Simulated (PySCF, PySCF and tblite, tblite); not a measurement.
# C₄H₇GeN₃O: a path driven as a shift of bonds, and NMR exchange

Aim: the barrier and rate of a shift of bonds in C₄H₇GeN₃O (`CC(=O)c1c[n]([GeH3])nn1`), and what it does to NMR lines.

Computed with tblite 0.8.0 (tight binding) and PySCF 2.14.0 (DFT, with response routines of our own); each step states its level. Atoms count from 0 throughout.

## (1) The molecule as given

16 atoms, charge 0, multiplicity 1; geometry from: force field or distance geometry start.

Bonds of the start (Å): C0–C1 1.48, C0–H10 1.11, C0–H11 1.12, C0–H9 1.11, C1–C3 1.47, C1–O2 1.27, C3–C4 1.39, C3–N8 1.34, C4–H12 1.08, C4–N5 1.35, Ge6–H13 1.55, Ge6–H14 1.54, Ge6–H15 1.56, N5–Ge6 1.87, N5–N7 1.31, N7–N8 1.33.

## (2) GFN2-xTB relaxation, start minimum

The job: settings as JSON, then the geometry in Å.

```
{"job": {"xc": "GFN2-xTB", "basis": "xTB", "kind": "relax"}, "charge": 0, "multiplicity": 1}
C     -3.183400     0.029200    -0.281400
C     -1.977000    -0.025100     0.572900
O     -2.088500    -0.134800     1.835900
C     -0.631000     0.034600    -0.024300
C      0.573900    -0.026300     0.659000
N      1.516900     0.060400    -0.296800
Ge     3.365100    -0.033900    -0.034200
N      0.943200     0.146500    -1.473200
N     -0.376300     0.126700    -1.337000
H     -3.194500    -0.821300    -0.987500
H     -3.202600     0.983300    -0.851500
H     -4.115900    -0.024600     0.341200
H      0.744000    -0.121500     1.725400
H      4.092400     0.759200    -1.148200
H      3.808800    -1.511400    -0.076300
H      3.717200     0.567800     1.364400
```

Started as:

```console
OMP_NUM_THREADS=1 python ens_run.py task.json out
```

The driver reads the study from task.json and runs its stages one after another.

The log of the run:

```text
step      E/eV     max force
  0    -730.67633    3.880
  1    -730.85800    4.034
  2    -730.96484    0.647
  3    -730.98610    0.491
  4    -731.00805    0.304
  5    -731.01382    0.331
  6    -731.02721    0.251
  7    -731.03295    0.211
  8    -731.04035    0.200
  9    -731.04522    0.294
 10    -731.05176    0.325
 11    -731.05758    0.231
 12    -731.06215    0.210
 13    -731.06462    0.148
 14    -731.06641    0.141
 15    -731.06848    0.152
 16    -731.07093    0.125
 17    -731.07337    0.126
 18    -731.07589    0.116
 19    -731.07906    0.174
 20    -731.08339    0.200
 21    -731.08839    0.189
 22    -731.09243    0.168
 23    -731.09532    0.116
 24    -731.09769    0.108
 25    -731.09957    0.114
 26    -731.10160    0.154
 27    -731.10412    0.170
 28    -731.10675    0.150
 29    -731.10870    0.105
 30    -731.10975    0.093
 31    -731.11044    0.074
 32    -731.11118    0.080
 33    -731.11197    0.081
 34    -731.11266    0.074
 35    -731.11321    0.061
 36    -731.11367    0.065
 37    -731.11412    0.079
 38    -731.11453    0.059
 39    -731.11486    0.047
 40    -731.11516    0.041
 41    -731.11549    0.060
 42    -731.11585    0.062
 43    -731.11617    0.040
 44    -731.11643    0.038
 45    -731.11666    0.032
 46    -731.11687    0.039
 47    -731.11702    0.025
 48    -731.11709    0.016
 49    -731.11712    0.011
 50    -731.11714    0.010
 51    -731.11716    0.010
 52    -731.11717    0.008
 53    -731.11718    0.006
 54    -731.11718    0.006
 55    -731.11719    0.004
 56    -731.11719    0.005
 57    -731.11719    0.005
 58    -731.11720    0.005
 59    -731.11720    0.005
 60    -731.11720    0.006
 61    -731.11721    0.006
 62    -731.11722    0.006
 63    -731.11722    0.007
 64    -731.11723    0.008
 65    -731.11724    0.011
 66    -731.11726    0.008
 67    -731.11726    0.006
 68    -731.11727    0.007
 69    -731.11728    0.008
 70    -731.11729    0.012
 71    -731.11730    0.012
 72    -731.11732    0.008
 73    -731.11733    0.007
 74    -731.11734    0.006
 75    -731.11735    0.010
 76    -731.11737    0.011
 77    -731.11739    0.012
 78    -731.11742    0.009
 79    -731.11743    0.008
 80    -731.11744    0.008
 81    -731.11744    0.007
 82    -731.11745    0.007
 83    -731.11746    0.008
 84    -731.11747    0.009
 85    -731.11748    0.007
 86    -731.11748    0.007
 87    -731.11749    0.007
 88    -731.11750    0.010
 89    -731.11752    0.012
 90    -731.11754    0.016
 91    -731.11757    0.021
 92    -731.11762    0.022
 93    -731.11768    0.022
 94    -731.11776    0.023
 95    -731.11786    0.020
 96    -731.11799    0.025
 97    -731.11814    0.034
 98    -731.11820    0.061
 99    -731.11811    0.078
100    -731.11851    0.054
101    -731.11865    0.033
102    -731.11901    0.055
103    -731.11915    0.031
104    -731.11922    0.016
105    -731.11925    0.012
106    -731.11928    0.016
107    -731.11931    0.012
108    -731.11933    0.012
109    -731.11936    0.012
110    -731.11938    0.014
111    -731.11942    0.015
112    -731.11945    0.012
113    -731.11946    0.009
114    -731.11947    0.007
115    -731.11948    0.008
116    -731.11949    0.007
117    -731.11950    0.007
118    -731.11951    0.010
119    -731.11953    0.009
120    -731.11954    0.008
121    -731.11955    0.006
122    -731.11956    0.007
123    -731.11957    0.010
124    -731.11957    0.009
125    -731.11958    0.006
126    -731.11959    0.006
127    -731.11959    0.007
128    -731.11960    0.008
129    -731.11961    0.008
130    -731.11962    0.007
131    -731.11963    0.008
132    -731.11964    0.009
133    -731.11965    0.010
134    -731.11968    0.013
135    -731.11970    0.017
136    -731.11974    0.015
137    -731.11978    0.011
138    -731.11980    0.012
139    -731.11982    0.012
140    -731.11984    0.013
141    -731.11987    0.017
142    -731.11989    0.014
143    -731.11990    0.007
144    -731.11991    0.005
145    -731.11991    0.005
146    -731.11992    0.007
147    -731.11992    0.006
148    -731.11993    0.004
149    -731.11993    0.003
```

The energy fell by 0.444 eV, and the atoms moved 0.34 Å (root mean square).

## (3) Relaxed scan, to the middle

The job: settings as JSON, then the geometry in Å.

```
{"job": {"xc": "GFN2-xTB", "basis": "xTB", "coordinate": [["d", [6, 5], 1], ["d", [6, 7], -1]], "kind": "drive"}, "charge": 0, "multiplicity": 1}
C     -3.085244     0.108799    -0.374886
C     -2.022580    -0.125372     0.659791
O     -2.250145    -0.382154     1.820802
C     -0.648527    -0.021551     0.149733
C      0.549946    -0.200820     0.823823
N      1.507663     0.010358    -0.093403
Ge     3.356504     0.000266    -0.127907
N      0.921279     0.305226    -1.270804
N     -0.338639     0.287477    -1.134260
H     -3.011855    -0.662324    -1.138899
H     -2.912496     1.065191    -0.862071
H     -4.069308     0.085192     0.084645
H      0.761491    -0.452550     1.843000
H      3.641252     0.355407    -1.536623
H      3.784690    -1.374894     0.269842
H      3.808369     1.010693     0.875805
```

The log of the run:

```text
point  coordinate     E/eV
  0     -0.713     -731.08173
  1     -0.564     -730.96725
  2     -0.396     -730.78663
  3     -0.212     -730.78393
  4     -0.014     -730.67382
```

The highest point is number 4, 9.4 kcal/mol above the first.

## (4) Relaxed scan, from the middle, back

The job: settings as JSON, then the geometry in Å.

```
{"job": {"xc": "GFN2-xTB", "basis": "xTB", "coordinate": [["d", [6, 5], 1], ["d", [6, 7], -1]], "kind": "drive"}, "charge": 0, "multiplicity": 1}
C     -2.896524     0.086110    -0.595780
C     -2.071857    -0.035783     0.654103
O     -2.529945    -0.070038     1.773053
C     -0.624223    -0.098250     0.407213
C      0.426851    -0.112902     1.331731
N      1.536672    -0.228160     0.619581
Ge     3.165437     0.100896    -0.515886
N      1.178512    -0.261006    -0.683461
N     -0.091007    -0.175798    -0.825115
H     -2.593238    -0.675683    -1.309611
H     -2.701350     1.057578    -1.047267
H     -3.952723    -0.003268    -0.359625
H      0.408418    -0.054182     2.400072
H      3.143737     1.153676    -1.591665
H      3.550809    -1.277701    -0.935727
H      4.042668     0.610253     0.619932
```

The log of the run:

```text
point  coordinate     E/eV
  0     -0.155     -730.74951
  1     -0.266     -730.85059
  2     -0.369     -730.93352
  3     -0.468     -731.00345
  4     -0.565     -731.05694
  5     -0.661     -731.09271
  6     -0.757     -731.11079
  7     -0.853     -731.11025
```

## (5) Relaxed scan, from the middle, on

job is that of step 4.

The log of the run:

```text
point  coordinate     E/eV
  0      0.137     -730.75494
  1      0.256     -730.87228
  2      0.362     -730.98165
  3      0.465     -731.07766
  4      0.565     -731.15519
  5      0.665     -731.21702
  6      0.764     -731.25679
  7      0.866     -731.28380
```

## (6) Nudged elastic band, leg 1

The job: settings as JSON, then the geometry in Å.

```
{"job": {"xc": "GFN2-xTB", "basis": "xTB", "kind": "neb"}, "charge": 0, "multiplicity": 1}
C     -3.080200    -0.043024    -0.415686
C     -2.032663    -0.005570     0.659494
O     -2.277767     0.033184     1.844476
C     -0.650970    -0.015368     0.160302
C      0.535537     0.032587     0.877783
N      1.507040    -0.008620    -0.046864
Ge     3.353219     0.057280    -0.136350
N      0.943612    -0.077233    -1.267277
N     -0.320233    -0.081281    -1.153400
H     -2.911854    -0.905600    -1.055765
H     -2.983818     0.844993    -1.036684
H     -4.071433    -0.083956     0.027074
H      0.728956     0.088720     1.929319
H      3.683370     1.430868    -0.610621
H      3.697502    -1.002585    -1.116783
H      3.843120    -0.203588     1.250000
```

The log of the run:

```text
image   E - E0 / eV
  0       0.0000
  1       0.0165
  2       0.1481
  3       0.4541
  4      -0.0219
  5      -0.1409
  6      -0.1744
```

The highest point is number 3, 10.5 kcal/mol above the first.

## (7) Saddle search, leg 1

The job: settings as JSON, then the geometry in Å.

```
{"job": {"xc": "GFN2-xTB", "basis": "xTB", "kind": "saddle"}, "charge": 0, "multiplicity": 1}
C     -2.906972     0.094897    -0.592830
C     -2.072200    -0.062298     0.646891
O     -2.532071    -0.157366     1.761881
C     -0.621365    -0.089943     0.409499
C      0.413758    -0.239681     1.342654
N      1.538438    -0.268547     0.644779
Ge     3.175316     0.142828    -0.525665
N      1.199644    -0.123032    -0.654040
N     -0.066733    -0.006274    -0.811434
H     -2.581424    -0.610409    -1.352707
H     -2.760001     1.096976    -0.991576
H     -3.956894    -0.052400    -0.355035
H      0.367040    -0.329550     2.408034
H      3.219659     1.299216    -1.493214
H      3.533225    -1.188529    -1.100435
H      4.050581     0.494113     0.663200
```

The log of the run:

```text
step      E/eV     max force
  0    -730.66104   0.0359
  1    -730.67050   0.0501
  2    -730.67542   0.0796
  3    -730.67638   0.2330
  4    -730.67738   0.0432
  5    -730.67898   0.0470
  6    -730.67995   0.0255
  7    -730.68013   0.0282
  8    -730.68018   0.0041
  9    -730.68020   0.0324
 10    -730.68027   0.0081
 11    -730.68031   0.0124
 12    -730.68031   0.0017
lowest wavenumbers (cm-1): -215.9 41.5 51.7 90.9 127.8 178.5
```

Point group C1; 1 imaginary mode, 216i cm⁻¹, carried by N5, N7, Ge6, N8. Steps downhill from it reached both ends.

## (8) Shieldings, start: revPBE/pcSseg-1

The job: settings as JSON, then the geometry in Å.

```
{"job": {"kind": "nmr", "xc": "revPBE", "basis": "pcSseg-1", "pop": false}, "charge": 0, "multiplicity": 1}
C     -3.085244     0.108799    -0.374886
C     -2.022580    -0.125372     0.659791
O     -2.250145    -0.382154     1.820802
C     -0.648527    -0.021551     0.149733
C      0.549946    -0.200820     0.823823
N      1.507663     0.010358    -0.093403
Ge     3.356504     0.000266    -0.127907
N      0.921279     0.305226    -1.270804
N     -0.338639     0.287477    -1.134260
H     -3.011855    -0.662324    -1.138899
H     -2.912496     1.065191    -0.862071
H     -4.069308     0.085192     0.084645
H      0.761491    -0.452550     1.843000
H      3.641252     0.355407    -1.536623
H      3.784690    -1.374894     0.269842
H      3.808369     1.010693     0.875805
```

The log of the run:

```text
coarse grid: 65984 points
cycle   1  E = -2472.3348103744  dE =  8.855e-01  |g| = 1.396e+00  |ddm| = 4.120e+00
cycle   2  E = -2468.6523096328  dE =  3.683e+00  |g| = 3.267e+00  |ddm| = 5.151e+00
cycle   3  E = -2471.9598378798  dE = -3.308e+00  |g| = 1.532e+00  |ddm| = 5.195e+00
cycle   4  E = -2472.4833387884  dE = -5.235e-01  |g| = 5.803e-01  |ddm| = 1.090e+00
cycle   5  E = -2472.4830417594  dE =  2.970e-04  |g| = 5.718e-01  |ddm| = 6.993e-01
cycle   6  E = -2472.5543655230  dE = -7.132e-02  |g| = 2.458e-01  |ddm| = 5.569e-01
cycle   7  E = -2472.5657285094  dE = -1.136e-02  |g| = 8.829e-02  |ddm| = 2.569e-01
cycle   8  E = -2472.5668300764  dE = -1.102e-03  |g| = 5.245e-02  |ddm| = 1.150e-01
cycle   9  E = -2472.5674145615  dE = -5.845e-04  |g| = 2.105e-02  |ddm| = 6.697e-02
cycle  10  E = -2472.5675028164  dE = -8.825e-05  |g| = 9.093e-03  |ddm| = 2.209e-02
cycle  11  E = -2472.5675184299  dE = -1.561e-05  |g| = 2.857e-03  |ddm| = 9.815e-03
cycle  12  E = -2472.5675200316  dE = -1.602e-06  |g| = 6.168e-04  |ddm| = 2.588e-03
final grid: 139664 points
cycle  13  E = -2472.5675806439  dE =  1.889e-07  |g| = 1.232e-03  |ddm| = 2.650e-03
cycle  14  E = -2472.5675793200  dE =  1.324e-06  |g| = 2.762e-03  |ddm| = 2.982e-03
cycle  15  E = -2472.5675809425  dE = -1.622e-06  |g| = 4.272e-04  |ddm| = 2.305e-03
cycle  16  E = -2472.5675809803  dE = -3.783e-08  |g| = 7.754e-05  |ddm| = 4.960e-04
cycle  17  E = -2472.5675809816  dE = -1.272e-09  |g| = 1.695e-05  |ddm| = 6.945e-05
cycle  18  E = -2472.5675809816  dE = -3.774e-11  |g| = 7.710e-06  |ddm| = 1.767e-05
converged SCF energy = -2472.5675809816

GIAO shielding tensors (ppm)
atom      isotropic    diamagn.    paramagn.     s11        s22        s33       span
  0 C      151.483     251.189     -99.706    134.748    136.967    182.734     47.987
  1 C       -9.023     244.513    -253.536    -96.741    -24.002     93.674    190.415
  2 O     -294.456     401.054    -695.510   -860.514   -358.559    335.704   1196.218
  3 C       32.869     259.856    -226.987    -19.951     25.938     92.619    112.570
  4 C       53.421     250.976    -197.555    -26.750     39.965    147.048    173.799
  5 N        8.010     336.412    -328.402   -136.301     37.856    122.474    258.775
  6 Ge    1427.178    2755.194   -1328.016   1328.378   1387.508   1565.647    237.269
  7 N     -135.850     319.819    -455.669   -361.549   -121.459     75.457    437.006
  8 N     -115.622     329.282    -444.904   -357.947   -158.521    169.601    527.547
  9 H       28.681      29.614      -0.933     25.392     28.779     31.871      6.479
 10 H       28.358      29.938      -1.580     24.631     29.106     31.338      6.708
 11 H       29.752      26.949       2.803     26.690     28.230     34.335      7.645
 12 H       23.697      34.398     -10.701     20.871     22.297     27.924      7.053
 13 H       26.187      28.651      -2.464     18.711     22.569     37.282     18.571
 14 H       26.598      28.463      -1.865     19.946     22.219     37.630     17.684
 15 H       26.602      28.459      -1.858     19.912     22.251     37.641     17.729
```

Wall time 62 s (1 thread of Intel Xeon Platinum 8488C, shared host); peak memory 0.81 GiB.

This run: HOMO -5.59 eV, LUMO -2.15 eV; dipole 4.12 D.

## (9) Shieldings, saddle of leg 1: revPBE/pcSseg-1

The job: settings as JSON, then the geometry in Å.

```
{"job": {"kind": "nmr", "xc": "revPBE", "basis": "pcSseg-1", "pop": false}, "charge": 0, "multiplicity": 1}
C     -2.906104     0.150623    -0.566299
C     -2.051929    -0.050566     0.652632
O     -2.486334    -0.127904     1.779105
C     -0.610457    -0.145727     0.376930
C      0.435414    -0.371174     1.281102
N      1.543046    -0.419995     0.559036
Ge     3.151598     0.207054    -0.485794
N      1.188282    -0.208363    -0.730594
N     -0.075380    -0.031074    -0.850710
H     -2.776101    -0.695447    -1.237470
H     -2.575946     1.040415    -1.096950
H     -3.950044     0.244939    -0.280814
H      0.411702    -0.508771     2.341935
H      3.176738     1.267059    -1.562707
H      3.665384    -1.126295    -0.907471
H      3.860130     0.775225     0.728068
```

The log of the run:

```text
coarse grid: 65984 points
cycle   1  E = -2472.2986100544  dE =  9.413e-01  |g| = 1.399e+00  |ddm| = 4.130e+00
cycle   2  E = -2468.5566870421  dE =  3.742e+00  |g| = 3.378e+00  |ddm| = 5.183e+00
cycle   3  E = -2471.8586177503  dE = -3.302e+00  |g| = 1.587e+00  |ddm| = 5.284e+00
cycle   4  E = -2472.4517335401  dE = -5.931e-01  |g| = 5.676e-01  |ddm| = 1.221e+00
cycle   5  E = -2472.4508087602  dE =  9.248e-04  |g| = 5.703e-01  |ddm| = 7.383e-01
cycle   6  E = -2472.5208656378  dE = -7.006e-02  |g| = 2.207e-01  |ddm| = 5.698e-01
cycle   7  E = -2472.5301156249  dE = -9.250e-03  |g| = 8.221e-02  |ddm| = 2.406e-01
cycle   8  E = -2472.5308655080  dE = -7.499e-04  |g| = 5.711e-02  |ddm| = 1.048e-01
cycle   9  E = -2472.5315399910  dE = -6.745e-04  |g| = 2.060e-02  |ddm| = 6.224e-02
cycle  10  E = -2472.5316213024  dE = -8.131e-05  |g| = 8.401e-03  |ddm| = 2.014e-02
cycle  11  E = -2472.5316343115  dE = -1.301e-05  |g| = 2.640e-03  |ddm| = 8.928e-03
cycle  12  E = -2472.5316357565  dE = -1.445e-06  |g| = 5.564e-04  |ddm| = 2.540e-03
final grid: 139664 points
cycle  13  E = -2472.5316041305  dE =  1.150e-07  |g| = 1.060e-03  |ddm| = 2.615e-03
cycle  14  E = -2472.5316032985  dE =  8.320e-07  |g| = 2.234e-03  |ddm| = 2.480e-03
cycle  15  E = -2472.5316043591  dE = -1.061e-06  |g| = 2.683e-04  |ddm| = 1.734e-03
cycle  16  E = -2472.5316043742  dE = -1.511e-08  |g| = 7.115e-05  |ddm| = 2.794e-04
cycle  17  E = -2472.5316043753  dE = -1.076e-09  |g| = 1.336e-05  |ddm| = 6.456e-05
cycle  18  E = -2472.5316043754  dE = -3.911e-11  |g| = 6.217e-06  |ddm| = 1.850e-05
converged SCF energy = -2472.5316043754

GIAO shielding tensors (ppm)
atom      isotropic    diamagn.    paramagn.     s11        s22        s33       span
  0 C      151.127     250.951     -99.824    134.470    135.646    183.266     48.796
  1 C       -8.165     244.772    -252.938    -98.677    -19.823     94.004    192.681
  2 O     -301.802     399.286    -701.088   -872.644   -369.549    336.786   1209.430
  3 C       34.532     260.540    -226.008    -27.223     19.181    111.638    138.861
  4 C       50.989     249.088    -198.099    -20.808     35.629    138.146    158.954
  5 N      -50.592     334.464    -385.057   -171.364   -132.803    152.389    323.753
  6 Ge    1433.894    2753.319   -1319.425   1325.109   1386.631   1589.940    264.831
  7 N      -62.444     327.138    -389.582   -184.142   -125.617    122.427    306.568
  8 N     -106.687     327.096    -433.782   -365.770   -131.699    177.409    543.180
  9 H       28.692      29.731      -1.038     25.190     29.068     31.819      6.629
 10 H       28.466      30.290      -1.824     24.802     29.258     31.338      6.535
 11 H       29.694      26.960       2.734     26.535     28.167     34.380      7.845
 12 H       23.744      32.998      -9.254     20.964     23.814     26.455      5.491
 13 H       25.711      28.147      -2.436     17.812     22.580     36.740     18.928
 14 H       25.777      28.877      -3.100     20.088     21.313     35.930     15.841
 15 H       25.610      27.678      -2.068     17.789     22.396     36.645     18.856
```

Run time: 61 s. Hardware: 1 thread of Intel Xeon Platinum 8488C, shared host; peak memory 0.88 GiB.

This run: HOMO -5.84 eV, LUMO -2.44 eV; dipole 2.42 D.

(Continued in part 2 of 2.)
